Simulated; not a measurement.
This script for a single point in a Gaussian basis of C2H7N2Si, SMILES [N]=CCN[SiH3] with the program, Python API holds a mistake.

Contents of `c2h7n2si.xyz`:
```text
12

N    -2.31080    0.76240   -0.65870
C    -1.45580    0.75940    0.29650
C    -0.75320   -0.51250    0.69130
N     0.15200   -0.99930   -0.35780
Si    1.62430    0.03130   -0.49310
H    -1.28830    1.66690    0.86720
H    -0.19720   -0.35580    1.64200
H    -1.51800   -1.29270    0.89250
H    -0.33920   -0.99180   -1.28120
H     2.32710    0.06180    0.79840
H     2.51730   -0.52780   -1.51860
H     1.24200    1.39820   -0.87850
```

`run_energy.py`
```python
# -*- coding: utf-8 -*-
"""Single point of C2H7N2Si in a Gaussian basis."""

from pathlib import Path

import dft as az
import numpy as np

system = az.Crystal.molecule_from_extxyz("c2h7n2si.xyz")

setup = (
    system.calculation()
    .basis(gaussian="def2-SVPD")
    .functional("HF")
    .spin("collinear", total=1)
    .charge(-1)
    .forces()
    .orbitals()
)
outcome = setup.run(runs_dir="c2h7n2si_runs")
data = outcome.report

print("reference energy %16.6f eV" % data["reference_energy_ev"])
print("total energy     %16.6f eV" % data["free_energy_ev"])
print("occupied (up, down):", data["n_occupied"], " virtual:", data["n_virtual"], " frozen:", data["n_frozen"])

state = data["mean_field"]["state"]
print(f"mean field: {state['energy']['hartree']:.7f} Ha, <S^2> = {abs(state['spin_squared']):.4f}, stability: {state.get('stability', {}).get('kind')}")

symbols = [site.symbol for site in system.cartesian_sites]
print("forces (eV/A)")
for symbol, f in zip(symbols, data["forces_ev_ang"]):
    print(f"  {symbol:2s} {f[0]:9.4f} {f[1]:9.4f} {f[2]:9.4f}")

charges = data["charge_distribution"]
print("dipole moment", round(4.803205 * float(np.linalg.norm(charges["dipole_moment_e_ang"])), 3), "D")
print("Mulliken:", [(s, round(q, 3)) for s, q in zip(symbols, charges["mulliken_charges_e"])])

lines = Path(data["orbitals_path"]).read_text().splitlines()
field_of = lambda key: [line.split("=")[1].strip() for line in lines if line.startswith(key)]
orbitals = [(27.211386 * float(e), s, float(n)) for e, s, n in zip(field_of("Ene="), field_of("Spin="), field_of("Occup="))]
homo = max(e for e, _, n in orbitals if n > 0.5)
lumo = min(e for e, _, n in orbitals if n < 0.5)
print(f"HOMO {homo:.3f} eV, LUMO {lumo:.3f} eV, gap {lumo - homo:.3f} eV")
```

Output of `python run_energy.py`:
```text
Traceback (most recent call last):
  File "run_energy.py", line 20, in <module>
    outcome = setup.run(runs_dir="c2h7n2si_runs")
  ...
dft.GaussianBasisError: a molecule whose nuclei and cores have a total charge of 47 cannot have a net charge of -1 together with 1 unpaired electrons
```
(Library frames cut from the traceback.)

What is wrong, and how is it mended?

The fault: the net charge is wrong for this system. The correction:

```diff
--- before
+++ after
@@ -15,3 +15,2 @@
     .spin("collinear", total=1)
-    .charge(-1)
     .forces()
```

After the fix:

Running `python run_energy.py` prints:
```text
reference energy    -12990.027692 eV
total energy        -12990.027692 eV
occupied (up, down): [24, 23]  virtual: [136, 137]  frozen: 0
mean field: -477.3747127 Ha, <S^2> = 1.0306, stability: minimum
forces (eV/A)
  N     0.8340    0.2476    0.8889
  C    -1.4782    0.0288   -0.6822
  C    -0.0488   -1.1912    0.2647
  N     0.3740    1.3047   -1.0586
  Si   -0.6306   -0.9779   -0.2418
  H     0.0110    0.2875   -0.0820
  H    -0.3089   -0.1580   -0.7262
  H     0.4538    0.5208   -0.0228
  H     0.6833   -0.3090    1.6149
  H    -0.0256   -0.0052    0.2233
  H     0.0633   -0.0734   -0.1667
  H     0.0726    0.3253   -0.0117
dipole moment 1.961 D
Mulliken: [('N', -0.358), ('C', 0.28), ('C', 0.439), ('N', -0.841), ('Si', 0.339), ('H', -0.072), ('H', 0.185), ('H', -0.013), ('H', 0.144), ('H', -0.041), ('H', -0.066), ('H', 0.003)]
HOMO -10.628 eV, LUMO 2.304 eV, gap 12.932 eV
```

What to keep in mind:
- Total energies depend on the basis set; only differences at equal settings carry meaning.
- The geometry is a force-field or estimated start, not a minimum of this method, and the basis set is short of its limit.
- The species is open-shell (spin multiplicity 2).
- The expectation value of S² is noticeably off S(S+1) in at least one run, so that state is spin-contaminated.
- Levels such as HOMO and LUMO are orbital energies: in Hartree-Fock the gap is too wide and the LUMO hangs on the basis.
- Mulliken charges are unreliable in a basis with diffuse functions.
- Run time: 17 s on 1 thread of Intel(R) Xeon(R) Platinum 8488C (Sapphire Rapids) (shared host), peak memory 0.53 GiB.

(A comment or docstring line of the script was reworded after the run, the code is as it ran; lines on the test bed's own set-up are left out of the output.)
